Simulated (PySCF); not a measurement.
# C3H4FGa: core binding energies at several levels of theory

How much do the core binding energies of C3H4FGa (`CC#[C][GaH][F]`) depend on the level of theory, and what does each level cost?

The runs use PySCF 2.14.0, with density-fitted response routines of our own; the level of theory stands in each step. All values are computed, except where a source is named. Atoms count from 0, in the outputs and in this text.

**1. The molecule as given**

9 atoms, charge 0, multiplicity 1; geometry from: PBE0-D3(BJ)/def2-SVP.

Bonds of the start (Å): C0–C1 1.45, C1–C2 1.22, C2–Ga3 1.89, Ga3–F4 1.76, C0–H5 1.10, C0–H6 1.10, C0–H7 1.10, Ga3–H8 1.55.

**2. Core-electron binding energies: SCAN, X2C**

Job settings and geometry (Å):

```
{"job": {"kind": "xps"}, "charge": 0, "multiplicity": 1}
C     -1.984007    -0.382912    -0.255156
C     -0.576180    -0.080643    -0.081621
C      0.611626     0.165548     0.064383
Ga     2.448860     0.560862     0.277658
F      3.448816    -0.785006     0.800707
H     -2.402500     0.160612    -1.116420
H     -2.557626    -0.091935     0.638773
H     -2.138695    -1.460378    -0.420553
H      3.206483     1.895998     0.059566
```

Level: delta-SCF UKS SCAN, pcX-2 on the ionised atom, pcseg-1 elsewhere, spin-free X2C.

The run is started by

```bash
OMP_NUM_THREADS=1 python probes_run.py task.json out
```

The driver reads the jobs from task.json and runs them one after another.

Standard output:

```text
ground state, core basis on atom 0 (C), 134 functions
  cycle   1  E = -2156.15566479  |g| = 7.34e-01
  cycle   2  E = -2155.67142972  |g| = 1.77e+00
  cycle   3  E = -2156.25201227  |g| = 2.81e-01
  cycle   4  E = -2156.27107005  |g| = 7.61e-02
  cycle   5  E = -2156.27201138  |g| = 4.84e-02
  cycle   6  E = -2156.27256948  |g| = 1.89e-02
  cycle   7  E = -2156.27266545  |g| = 4.38e-03
  cycle   8  E = -2156.27267062  |g| = 8.57e-04
  cycle   9  E = -2156.27266777  |g| = 2.09e-04
  E(ground) = -2156.52820489 Eh
hole in C 1s of atom 0
  cycle   1  E = -2144.98922072  |g| = 1.50e+00
  cycle   2  E = -2143.88066143  |g| = 2.02e+00
  cycle   3  E = -2145.18757750  |g| = 8.02e-01
  cycle   4  E = -2145.36845565  |g| = 5.66e-01
  cycle   5  E = -2145.54045655  |g| = 1.08e-01
  cycle   6  E = -2145.54159811  |g| = 9.14e-02
  cycle   7  E = -2145.54460442  |g| = 9.59e-03
  cycle   8  E = -2145.54466452  |g| = 4.93e-03
  cycle   9  E = -2145.54468868  |g| = 2.65e-03
  cycle  10  E = -2145.54470699  |g| = 1.63e-03
  cycle  11  E = -2145.54471889  |g| = 8.81e-04
  cycle  12  E = -2145.54472242  |g| = 4.70e-04
  E(ion) = -2145.79976180 Eh   <S^2> = 0.7705   hole on atom = 1.000   binding energy = 291.936 eV
ground state, core basis on atom 1 (C), 134 functions
  cycle   1  E = -2156.27731858  |g| = 5.98e-02
  cycle   2  E = -2156.27695175  |g| = 4.40e-02
  cycle   3  E = -2156.27655828  |g| = 5.81e-02
  cycle   4  E = -2156.27741459  |g| = 1.16e-02
  cycle   5  E = -2156.27745199  |g| = 4.82e-04
  cycle   6  E = -2156.27745138  |g| = 3.46e-04
  E(ground) = -2156.53384136 Eh
hole in C 1s of atom 1
  cycle   1  E = -2145.01010198  |g| = 1.51e+00
  cycle   2  E = -2141.08526926  |g| = 2.87e+00
  cycle   3  E = -2145.10908265  |g| = 1.08e+00
  cycle   4  E = -2145.40012816  |g| = 6.57e-01
  cycle   5  E = -2145.50533179  |g| = 4.18e-01
  cycle   6  E = -2145.58712652  |g| = 8.22e-02
  cycle   7  E = -2145.59146316  |g| = 2.98e-02
  cycle   8  E = -2145.59219040  |g| = 1.35e-02
  cycle   9  E = -2145.59247389  |g| = 7.78e-03
  cycle  10  E = -2145.59270356  |g| = 5.00e-03
  cycle  11  E = -2145.59278087  |g| = 2.41e-03
  cycle  12  E = -2145.59278730  |g| = 1.37e-03
  cycle  13  E = -2145.59279100  |g| = 5.72e-04
  cycle  14  E = -2145.59279124  |g| = 3.06e-04
  E(ion) = -2145.84823347 Eh   <S^2> = 0.8780   hole on atom = 1.000   binding energy = 290.770 eV
ground state, core basis on atom 2 (C), 134 functions
  cycle   1  E = -2156.27812618  |g| = 6.35e-02
  cycle   2  E = -2156.27665005  |g| = 8.06e-02
  cycle   3  E = -2156.27753127  |g| = 5.49e-02
  cycle   4  E = -2156.27834126  |g| = 6.68e-03
  cycle   5  E = -2156.27835212  |g| = 1.52e-03
  cycle   6  E = -2156.27835459  |g| = 4.09e-04
  E(ground) = -2156.53438697 Eh
hole in C 1s of atom 2
  cycle   1  E = -2145.03861709  |g| = 1.51e+00
  cycle   2  E = -2143.75857477  |g| = 2.08e+00
  cycle   3  E = -2145.34450705  |g| = 7.67e-01
  cycle   4  E = -2145.53491552  |g| = 4.28e-01
  cycle   5  E = -2145.61740682  |g| = 1.28e-01
  cycle   6  E = -2145.62574967  |g| = 4.53e-02
  cycle   7  E = -2145.62658980  |g| = 2.49e-02
  cycle   8  E = -2145.62699270  |g| = 1.16e-02
  cycle   9  E = -2145.62720038  |g| = 6.16e-03
  cycle  10  E = -2145.62733352  |g| = 3.32e-03
  cycle  11  E = -2145.62734596  |g| = 9.67e-04
  cycle  12  E = -2145.62734913  |g| = 3.47e-04
  E(ion) = -2145.88243133 Eh   <S^2> = 0.8373   hole on atom = 1.000   binding energy = 289.854 eV
ground state, core basis on atom 4 (F), 134 functions
  cycle   1  E = -2156.31449414  |g| = 1.27e-01
  cycle   2  E = -2156.31225431  |g| = 1.29e-01
  cycle   3  E = -2156.31354861  |g| = 8.77e-02
  cycle   4  E = -2156.31476791  |g| = 3.18e-02
  cycle   5  E = -2156.31502239  |g| = 2.85e-03
  cycle   6  E = -2156.31502481  |g| = 3.73e-04
  E(ground) = -2156.57316173 Eh
hole in F 1s of atom 4
  cycle   1  E = -2130.01681600  |g| = 2.59e+00
  cycle   2  E = -2129.77029813  |g| = 2.20e+00
  cycle   3  E = -2130.72611276  |g| = 5.93e-01
  cycle   4  E = -2130.61910764  |g| = 6.68e-01
  cycle   5  E = -2130.92238427  |g| = 1.13e-01
  cycle   6  E = -2130.92737397  |g| = 7.09e-02
  cycle   7  E = -2130.93038262  |g| = 9.18e-03
  cycle   8  E = -2130.93044268  |g| = 2.10e-03
  cycle   9  E = -2130.93044512  |g| = 7.53e-04
  cycle  10  E = -2130.93044630  |g| = 3.46e-04
  E(ion) = -2131.19587418 Eh   <S^2> = 0.7571   hole on atom = 1.000   binding energy = 690.551 eV
```

Run time: 16 s. Hardware: 1 thread of Arm Neoverse V1, shared host; peak memory 0.43 GiB.

Binding energies by hole, beside the orbital energy of the ground state; the difference holds orbital relaxation and, for a density functional, its self-interaction error:

```csv
hole,stands for,environment,ΔSCF (eV),−ε (eV),⟨S²⟩
C1s on C0,C0,propargylic methyl carbon,291.94,274.7,0.771
C1s on C1,C1,alkyne carbon,290.77 (doubtful),274.2,0.878
C1s on C2,C2,alkyne carbon,289.85,273.5,0.837
F1s on F4,F4,fluorine bonded to Ga,690.55,665.2,0.757
```

Doubtful: the ion did not converge, its hole moved, or its ⟨S²⟩ is well above 0.75.

**3. Core-electron binding energies: B3LYP, X2C**

The job, as its differences from that of step 2:

```diff
@@ -1,2 +1,2 @@
-{"job": {"kind": "xps"}, "charge": 0, "multiplicity": 1}
+{"job": {"kind": "xps", "xc": "B3LYP"}, "charge": 0, "multiplicity": 1}
 C     -1.984007    -0.382912    -0.255156
```

With the program's defaults for keys left out, this is: delta-SCF UKS B3LYP, pcX-2 on the ionised atom, pcseg-1 elsewhere, spin-free X2C.

Standard output:

```text
ground state, core basis on atom 0 (C), 134 functions
  cycle   1  E = -2156.38608646  |g| = 6.94e-01
  cycle   2  E = -2156.10979654  |g| = 1.43e+00
  cycle   3  E = -2156.48250196  |g| = 1.72e-01
  cycle   4  E = -2156.48944816  |g| = 5.14e-02
  cycle   5  E = -2156.49002953  |g| = 2.21e-02
  cycle   6  E = -2156.49014146  |g| = 8.62e-03
  cycle   7  E = -2156.49015905  |g| = 1.75e-03
  cycle   8  E = -2156.49016099  |g| = 3.94e-04
  E(ground) = -2156.49356983 Eh
hole in C 1s of atom 0
  cycle   1  E = -2145.21229830  |g| = 1.51e+00
  cycle   2  E = -2144.66393831  |g| = 1.72e+00
  cycle   3  E = -2145.59707730  |g| = 5.72e-01
  cycle   4  E = -2145.65788382  |g| = 4.43e-01
  cycle   5  E = -2145.75842149  |g| = 4.54e-02
  cycle   6  E = -2145.75918688  |g| = 2.36e-02
  cycle   7  E = -2145.75941475  |g| = 6.82e-03
  cycle   8  E = -2145.75943266  |g| = 1.71e-03
  cycle   9  E = -2145.75943562  |g| = 5.00e-04
  cycle  10  E = -2145.75943615  |g| = 1.75e-04
  E(ion) = -2145.76285385 Eh   <S^2> = 0.7593   hole on atom = 1.000   binding energy = 291.998 eV
ground state, core basis on atom 1 (C), 134 functions
  cycle   1  E = -2156.49488372  |g| = 4.48e-02
  cycle   2  E = -2156.49466383  |g| = 3.49e-02
  cycle   3  E = -2156.49467463  |g| = 3.43e-02
  cycle   4  E = -2156.49496303  |g| = 6.81e-03
  cycle   5  E = -2156.49497413  |g| = 6.23e-04
  cycle   6  E = -2156.49497397  |g| = 2.37e-04
  E(ground) = -2156.49823899 Eh
hole in C 1s of atom 1
  cycle   1  E = -2145.23160533  |g| = 1.52e+00
  cycle   2  E = -2144.18504264  |g| = 2.03e+00
  cycle   3  E = -2145.61509095  |g| = 6.53e-01
  cycle   4  E = -2145.73885081  |g| = 3.51e-01
  cycle   5  E = -2145.80067814  |g| = 6.32e-02
  cycle   6  E = -2145.80270098  |g| = 3.30e-02
  cycle   7  E = -2145.80311961  |g| = 9.36e-03
  cycle   8  E = -2145.80321828  |g| = 4.56e-03
  cycle   9  E = -2145.80326854  |g| = 2.51e-03
  cycle  10  E = -2145.80329924  |g| = 5.28e-04
  cycle  11  E = -2145.80329956  |g| = 1.31e-04
  E(ion) = -2145.80662413 Eh   <S^2> = 0.7901   hole on atom = 1.000   binding energy = 290.934 eV
ground state, core basis on atom 2 (C), 134 functions
  cycle   1  E = -2156.49524949  |g| = 4.73e-02
  cycle   2  E = -2156.49451359  |g| = 5.92e-02
  cycle   3  E = -2156.49516725  |g| = 3.04e-02
  cycle   4  E = -2156.49539977  |g| = 3.33e-03
  cycle   5  E = -2156.49540297  |g| = 2.37e-04
  E(ground) = -2156.49893641 Eh
hole in C 1s of atom 2
  cycle   1  E = -2145.25954990  |g| = 1.52e+00
  cycle   2  E = -2144.21066446  |g| = 2.02e+00
  cycle   3  E = -2145.65190092  |g| = 6.40e-01
  cycle   4  E = -2145.78342184  |g| = 3.31e-01
  cycle   5  E = -2145.83583047  |g| = 6.34e-02
  cycle   6  E = -2145.83788979  |g| = 2.11e-02
  cycle   7  E = -2145.83809209  |g| = 8.36e-03
  cycle   8  E = -2145.83814529  |g| = 4.54e-03
  cycle   9  E = -2145.83817739  |g| = 1.92e-03
  cycle  10  E = -2145.83819435  |g| = 5.46e-04
  cycle  11  E = -2145.83819252  |g| = 1.12e-04
  E(ion) = -2145.84167626 Eh   <S^2> = 0.7802   hole on atom = 1.000   binding energy = 289.999 eV
ground state, core basis on atom 4 (F), 134 functions
  cycle   1  E = -2156.53994572  |g| = 8.58e-02
  cycle   2  E = -2156.53943011  |g| = 6.84e-02
  cycle   3  E = -2156.53975047  |g| = 5.04e-02
  cycle   4  E = -2156.54015035  |g| = 1.12e-02
  cycle   5  E = -2156.54018471  |g| = 2.39e-03
  cycle   6  E = -2156.54018567  |g| = 3.74e-04
  E(ground) = -2156.54323634 Eh
hole in F 1s of atom 4
  cycle   1  E = -2130.25301988  |g| = 2.61e+00
  cycle   2  E = -2130.25004295  |g| = 2.13e+00
  cycle   3  E = -2131.10960974  |g| = 3.65e-01
  cycle   4  E = -2131.04469381  |g| = 4.51e-01
  cycle   5  E = -2131.17170366  |g| = 5.15e-02
  cycle   6  E = -2131.17269266  |g| = 2.79e-02
  cycle   7  E = -2131.17316668  |g| = 2.13e-03
  cycle   8  E = -2131.17317013  |g| = 6.63e-04
  cycle   9  E = -2131.17317023  |g| = 2.39e-04
  E(ion) = -2131.17603450 Eh   <S^2> = 0.7547   hole on atom = 1.000   binding energy = 690.277 eV
```

Wall time 24 s (1 thread of Arm Neoverse V1, shared host); peak memory 0.5 GiB.

Binding energies by hole, beside the orbital energy of the ground state; the difference holds orbital relaxation and, for a density functional, its self-interaction error:

```csv
hole,stands for,environment,ΔSCF (eV),−ε (eV),⟨S²⟩
C1s on C0,C0,propargylic methyl carbon,292.00,278.0,0.759
C1s on C1,C1,alkyne carbon,290.93,277.6,0.790
C1s on C2,C2,alkyne carbon,290.00,276.8,0.780
F1s on F4,F4,fluorine bonded to Ga,690.28,670.6,0.755
```

**4. X-ray photoelectron lines: PBE0, X2C**

The job, as its differences from that of step 3:

```diff
@@ -1,2 +1,2 @@
-{"job": {"kind": "xps", "xc": "B3LYP"}, "charge": 0, "multiplicity": 1}
+{"job": {"kind": "xps", "xc": "PBE0"}, "charge": 0, "multiplicity": 1}
 C     -1.984007    -0.382912    -0.255156
```

With the program's defaults for keys left out, this is: delta-SCF UKS PBE0, pcX-2 on the ionised atom, pcseg-1 elsewhere, spin-free X2C.

Standard output:

```text
ground state, core basis on atom 0 (C), 134 functions
  cycle   1  E = -2155.83879948  |g| = 6.48e-01
  cycle   2  E = -2155.66746086  |g| = 1.19e+00
  cycle   3  E = -2155.92473343  |g| = 1.28e-01
  cycle   4  E = -2155.92853611  |g| = 3.76e-02
  cycle   5  E = -2155.92891423  |g| = 9.46e-03
  cycle   6  E = -2155.92893085  |g| = 5.71e-03
  cycle   7  E = -2155.92893820  |g| = 1.37e-03
  cycle   8  E = -2155.92893775  |g| = 2.72e-04
  E(ground) = -2155.93220619 Eh
hole in C 1s of atom 0
  cycle   1  E = -2144.67277669  |g| = 1.51e+00
  cycle   2  E = -2144.28168597  |g| = 1.59e+00
  cycle   3  E = -2145.08332267  |g| = 5.24e-01
  cycle   4  E = -2145.14207921  |g| = 3.87e-01
  cycle   5  E = -2145.21811725  |g| = 3.69e-02
  cycle   6  E = -2145.21867420  |g| = 1.67e-02
  cycle   7  E = -2145.21879746  |g| = 5.12e-03
  cycle   8  E = -2145.21880853  |g| = 1.86e-03
  cycle   9  E = -2145.21881433  |g| = 5.71e-04
  cycle  10  E = -2145.21881563  |g| = 2.20e-04
  E(ion) = -2145.22208643 Eh   <S^2> = 0.7622   hole on atom = 1.000   binding energy = 291.437 eV
ground state, core basis on atom 1 (C), 134 functions
  cycle   1  E = -2155.93402194  |g| = 6.02e-02
  cycle   2  E = -2155.93392611  |g| = 2.66e-02
  cycle   3  E = -2155.93377182  |g| = 3.63e-02
  cycle   4  E = -2155.93409092  |g| = 6.89e-03
  cycle   5  E = -2155.93410183  |g| = 4.55e-04
  E(ground) = -2155.93722256 Eh
hole in C 1s of atom 1
  cycle   1  E = -2144.68927091  |g| = 1.52e+00
  cycle   2  E = -2143.85457698  |g| = 1.90e+00
  cycle   3  E = -2145.08129009  |g| = 6.40e-01
  cycle   4  E = -2145.21464607  |g| = 2.91e-01
  cycle   5  E = -2145.25857818  |g| = 6.18e-02
  cycle   6  E = -2145.26039247  |g| = 3.08e-02
  cycle   7  E = -2145.26081263  |g| = 9.15e-03
  cycle   8  E = -2145.26096684  |g| = 5.53e-03
  cycle   9  E = -2145.26108354  |g| = 3.15e-03
  cycle  10  E = -2145.26113161  |g| = 6.12e-04
  cycle  11  E = -2145.26113361  |g| = 1.36e-04
  E(ion) = -2145.26430503 Eh   <S^2> = 0.8131   hole on atom = 1.000   binding energy = 290.425 eV
ground state, core basis on atom 2 (C), 134 functions
  cycle   1  E = -2155.93451801  |g| = 6.36e-02
  cycle   2  E = -2155.93372035  |g| = 6.25e-02
  cycle   3  E = -2155.93422709  |g| = 4.38e-02
  cycle   4  E = -2155.93471475  |g| = 7.92e-04
  cycle   5  E = -2155.93471400  |g| = 2.56e-04
  E(ground) = -2155.93804659 Eh
hole in C 1s of atom 2
  cycle   1  E = -2144.71684055  |g| = 1.52e+00
  cycle   2  E = -2143.86361233  |g| = 1.89e+00
  cycle   3  E = -2145.12714895  |g| = 6.09e-01
  cycle   4  E = -2145.25535936  |g| = 2.86e-01
  cycle   5  E = -2145.29458613  |g| = 5.06e-02
  cycle   6  E = -2145.29602477  |g| = 1.56e-02
  cycle   7  E = -2145.29619052  |g| = 7.35e-03
  cycle   8  E = -2145.29626532  |g| = 5.23e-03
  cycle   9  E = -2145.29632230  |g| = 2.41e-03
  cycle  10  E = -2145.29634665  |g| = 6.04e-04
  cycle  11  E = -2145.29634696  |g| = 9.54e-05
  E(ion) = -2145.29962390 Eh   <S^2> = 0.7950   hole on atom = 1.000   binding energy = 289.486 eV
ground state, core basis on atom 4 (F), 134 functions
  cycle   1  E = -2155.97844294  |g| = 1.12e-01
  cycle   2  E = -2155.97800199  |g| = 6.48e-02
  cycle   3  E = -2155.97801302  |g| = 6.36e-02
  cycle   4  E = -2155.97869903  |g| = 1.18e-02
  cycle   5  E = -2155.97873807  |g| = 2.37e-03
  cycle   6  E = -2155.97873694  |g| = 3.86e-04
  E(ground) = -2155.98170986 Eh
hole in F 1s of atom 4
  cycle   1  E = -2129.71211623  |g| = 2.60e+00
  cycle   2  E = -2129.83726624  |g| = 2.01e+00
  cycle   3  E = -2130.59739897  |g| = 2.94e-01
  cycle   4  E = -2130.56331043  |g| = 3.47e-01
  cycle   5  E = -2130.63420735  |g| = 3.91e-02
  cycle   6  E = -2130.63487319  |g| = 1.63e-02
  cycle   7  E = -2130.63503845  |g| = 1.43e-03
  cycle   8  E = -2130.63503962  |g| = 5.92e-04
  cycle   9  E = -2130.63503974  |g| = 1.93e-04
  E(ion) = -2130.63784258 Eh   <S^2> = 0.7553   hole on atom = 1.000   binding energy = 689.642 eV
```

Wall time 24 s (1 thread of Arm Neoverse V1, shared host); peak memory 0.5 GiB.

Binding energies by hole, beside the orbital energy of the ground state; the difference holds orbital relaxation and, for a density functional, its self-interaction error:

```csv
hole,stands for,environment,ΔSCF (eV),−ε (eV),⟨S²⟩
C1s on C0,C0,propargylic methyl carbon,291.44,279.3,0.762
C1s on C1,C1,alkyne carbon,290.42,279.0,0.813
C1s on C2,C2,alkyne carbon,289.49,278.3,0.795
F1s on F4,F4,fluorine bonded to Ga,689.64,673.0,0.755
```

(Continued in part 2 of 3.)
